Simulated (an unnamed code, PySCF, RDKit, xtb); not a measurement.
# Isomers of SnCF6, a sample narrowed down, part 2 of 2

A sample of isomers of SnCF6 is drawn. Aim: find which of them has the lowest free energy at 298.15 K, then its properties. The sample is small against all isomers, and the most stable one of this formula need not be in it.

xtb, the unnamed code and PySCF; isolated molecules. The steps go on from the part before.

### 13 Electronic excitations (TD-CAM-B3LYP/def2-SVPD)

An in-house driver calls PySCF's response routines at TD-CAM-B3LYP/def2-SVPD; it has no typed input.

The log of the run:

```text
coarse grid: 45008 points
cycle   1  E = -849.8008553216  dE = -2.190e+01  |g| = 2.333e+00  |ddm| = 1.125e+01
cycle   2  E = -850.1851037669  dE = -3.842e-01  |g| = 2.049e+00  |ddm| = 1.059e+01
cycle   3  E = -850.8998358534  dE = -7.147e-01  |g| = 3.345e-01  |ddm| = 2.844e+00
cycle   4  E = -850.9131291520  dE = -1.329e-02  |g| = 2.180e-01  |ddm| = 4.822e-01
cycle   5  E = -850.9209255950  dE = -7.796e-03  |g| = 3.742e-02  |ddm| = 1.799e-01
cycle   6  E = -850.9211867884  dE = -2.612e-04  |g| = 8.767e-03  |ddm| = 3.492e-02
cycle   7  E = -850.9212032189  dE = -1.643e-05  |g| = 4.436e-03  |ddm| = 1.426e-02
cycle   8  E = -850.9212070884  dE = -3.870e-06  |g| = 6.815e-04  |ddm| = 6.562e-03
final grid: 94880 points
cycle   9  E = -850.9213198599  dE = -3.951e-07  |g| = 6.757e-04  |ddm| = 2.568e-03
cycle  10  E = -850.9213198435  dE =  1.634e-08  |g| = 7.967e-04  |ddm| = 1.297e-03
cycle  11  E = -850.9213199431  dE = -9.955e-08  |g| = 9.073e-05  |ddm| = 5.401e-04
cycle  12  E = -850.9213199445  dE = -1.450e-09  |g| = 2.718e-05  |ddm| = 1.073e-04
cycle  13  E = -850.9213199448  dE = -2.092e-10  |g| = 1.096e-05  |ddm| = 5.568e-05
converged SCF energy = -850.9213199448

Static polarisability (au): isotropic 50.713, principal 46.910 46.911 58.317

Singlet excitations
state   eV       nm        f      main configurations
  1   6.9660    178.0   0.37662   H->L 0.92
  2   7.2422    171.2   0.00000   H-1->L 0.95
  3   7.3818    168.0   0.00927   H-2->L 0.62, H-5->L 0.21
  4   7.3820    168.0   0.00929   H-3->L 0.62, H-4->L 0.21
  5   7.6020    163.1   0.03703   H-4->L 0.59, H-3->L 0.15, H-5->L 0.11
  6   7.6022    163.1   0.03705   H-5->L 0.59, H-2->L 0.15, H-4->L 0.11
  7   8.1878    151.4   0.02592   H-6->L 0.86
  8   8.7741    141.3   0.08248   H->L+1 0.93

Triplet excitations (Tamm-Dancoff, eV): 5.1708 6.8232 6.8521
```

The roots found:

```tsv
excited state	energy (eV)	strength
1	6.966	0.3766
2	7.242	0.0000
3	7.382	0.0093
4	7.382	0.0093
5	7.602	0.0370
6	7.602	0.0370
7	8.188	0.0259
8	8.774	0.0825
```

### 14 The cation at the same geometry (PBE0/def2-SVPD)

File input.yaml:

```yaml
crystal:
  periodic: [false, false, false]
  atoms:
    - {symbol: C, position_ang: [0.975558, -1.452324, 0.371524]}
    - {symbol: F, position_ang: [1.838801, -0.684286, 1.017913]}
    - {symbol: F, position_ang: [0.935689, -2.640626, 0.953966]}
    - {symbol: F, position_ang: [1.382238, -1.599162, -0.879854]}
    - {symbol: F, position_ang: [-2.338961, -1.581582, -0.505833]}
    - {symbol: F, position_ang: [-1.689674, -0.278297, 2.186392]}
    - {symbol: F, position_ang: [-1.057117, 1.196536, -0.419935]}
    - {symbol: Sn, position_ang: [-1.027142, -0.529009, 0.408117]}
basis:
  gaussian:
    orbitals: def2-SVPD
total_charge: 1
magnetization:
  spin_polarized: true
  initial_magnetization: 1
hamiltonian:
  xc: {name: PBE0}
```

Launch:

```bash
$ dft run input.yaml --threads 2 --pin off --max-ram 5220MiB --events-out events.jsonl --progress --plain --runs-dir runs
```

The log of the run:

```text
Warning: RAYON_NUM_THREADS=2 ignored (pool sized by the plan → 2); use --threads N
[... 2 set-up lines as earlier in the session ...]
  parameter a = 0.25
  parameter kappa = 0.804
  parameter beta = 0.06672455060314922
  exchange = (1 - a)*pbe_x(kappa = kappa, mu = beta*pi^2/3) + a*exact_x
  correlation = pbe_c(beta = beta)
1694 factors; their error is unknown
mean field evaluation 1: about -23114.4665 eV, gradient 6.8e1 eV
mean field evaluation 2: about -23028.6779 eV, gradient 1.7e2 eV
mean field evaluation 4: about -23129.3384 eV, gradient 1.2e1 eV
mean field evaluation 8: about -23129.7646 eV, gradient 2.4e-1 eV
mean field evaluation 16: about -23129.9386 eV, gradient 1.6e-3 eV
mean field evaluation 32: about -23129.8756 eV, gradient 2.8e0 eV
mean field -23129.93856406 eV, -850.0095641936 hartree, gradient 3.2e-5 eV, S^2 0.760305; 4 other end points of the search recorded, 0 dependent functions left out
reference -23129.93861263 eV, -850.0095659786 hartree; 41, 40 occupied and 149, 150 virtual orbitals, 1694 factors
Total energy: -23129.93861263 eV, -850.0095659786 hartree
```

Wall time 20 s (2 threads of Intel Xeon Platinum 8488C (Sapphire Rapids), shared host); peak memory 0.92 GiB.

Difference from the parent: 12.82 eV.

### 15 The anion at the same geometry (PBE0/def2-SVPD)

input.yaml, as its differences from that of step 14:

```diff
@@ -1 +1,4 @@
+basis:
+  gaussian:
+    orbitals: def2-SVPD
 crystal:
@@ -11,6 +14,3 @@
     - {symbol: Sn, position_ang: [-1.027142, -0.529009, 0.408117]}
-basis:
-  gaussian:
-    orbitals: def2-SVPD
-total_charge: 1
+total_charge: -1
 magnetization:
@@ -20 +20,3 @@
   xc: {name: PBE0}
+scf:
+  lower_state_search: off
```

Launch:

```bash
$ dft run input.yaml --threads 2 --pin off --max-ram 5220MiB --events-out events.jsonl --progress --plain --runs-dir runs
```

The log of the run, cut to the lines that bear on the results:

```text
Warning: RAYON_NUM_THREADS=2 ignored (pool sized by the plan → 2); use --threads N
[... 2 set-up lines as earlier in the session ...]
[...]
1694 factors; their error is unknown
[...]
mean field -23143.98465088 eV, -850.5257483637 hartree, gradient 1.4e-6 eV, S^2 0.753604; 0 other end points of the search recorded, 0 dependent functions left out
reference -23143.98469685 eV, -850.5257500530 hartree; 42, 41 occupied and 148, 149 virtual orbitals, 1694 factors
Total energy: -23143.98469685 eV, -850.5257500530 hartree
Checks for a lower state left out: stability, starts, cluster_reference, orbital_swaps, neighbouring_geometries, increment
```

Wall time 7.8 s (2 threads of Intel Xeon Platinum 8488C (Sapphire Rapids), shared host); peak memory 0.79 GiB.

Parent less the species with the added electron: 1.23 eV.

### 16 The triplet at the same geometry (PBE0/def2-SVPD)

input.yaml, as its differences from that of step 15:

```diff
@@ -1,4 +1 @@
-basis:
-  gaussian:
-    orbitals: def2-SVPD
 crystal:
@@ -14,9 +11,5 @@
     - {symbol: Sn, position_ang: [-1.027142, -0.529009, 0.408117]}
-total_charge: -1
-magnetization:
-  spin_polarized: true
-  initial_magnetization: 1
-hamiltonian:
-  xc: {name: PBE0}
-scf:
-  lower_state_search: off
+basis:
+  gaussian: {orbitals: def2-SVPD}
+magnetization: {spin_polarized: true, initial_magnetization: 2}
+hamiltonian: {xc: {name: PBE0}}
```

Launch:

```bash
$ dft run input.yaml --threads 2 --pin off --max-ram 5220MiB --events-out events.jsonl --progress --plain --runs-dir runs
```

The log of the run, cut to the lines that bear on the results:

```text
Warning: RAYON_NUM_THREADS=2 ignored (pool sized by the plan → 2); use --threads N
[... 7 set-up lines as earlier in the session ...]
1694 factors; their error is unknown
mean field evaluation 1: about -23128.3335 eV, gradient 5.0e1 eV
mean field evaluation 2: about -23080.4964 eV, gradient 1.2e2 eV
mean field evaluation 4: about -23137.2771 eV, gradient 6.9e0 eV
mean field evaluation 8: about -23137.4254 eV, gradient 2.7e-1 eV
mean field evaluation 16: about -23137.6028 eV, gradient 5.7e-4 eV
mean field -23137.60276705 eV, -850.2912184588 hartree, gradient 4.1e-5 eV, S^2 2.005831; 0 other end points of the search recorded, 0 dependent functions left out
reference -23137.60281156 eV, -850.2912200943 hartree; 42, 40 occupied and 148, 150 virtual orbitals, 1694 factors
Total energy: -23137.60281156 eV, -850.2912200943 hartree
```

Wall time 9.9 s (2 threads of Intel Xeon Platinum 8488C (Sapphire Rapids), shared host); peak memory 0.92 GiB.

It lies 5.15 eV above the singlet.

### 17 Summary of results

This closing draws on all 2 parts.

| quantity | value |
| --- | --- |
| lowest structure found | F[C](F)(F)[Sn]([F])([F])[F], singlet |
| funnel | 2 starts, 1 minima at GFN2-xTB, 2 screening runs, 2 relaxed, 1 ranked |
| dipole moment (PBE0/def2-SVPD) | 2.34 D |
| HOMO energy (PBE0/def2-SVPD) | -10.67 eV |
| LUMO energy (PBE0/def2-SVPD) | -3.25 eV |
| HOMO–LUMO gap (PBE0/def2-SVPD) | 7.43 eV |
| lowest excitation (TD-CAM-B3LYP/def2-SVPD) | 6.97 eV (f = 0.377) |
| lowest triplet excitation, same level, Tamm-Dancoff | 5.17 eV |
| vertical ionisation energy | 12.82 eV |
| vertical electron affinity | 1.23 eV |
| vertical triplet less singlet | +5.15 eV |

What this shows: The search ends on `F[C](F)(F)[Sn]([F])([F])[F]`. Spin-orbit coupling, which matters for elements this heavy, is left out. Lowest found is not proven lowest: the search is finite, and each finalist counts with one conformer. Only 1 drawn pattern was tried, so whole families of isomers are missing, and the result ranks this sample alone.
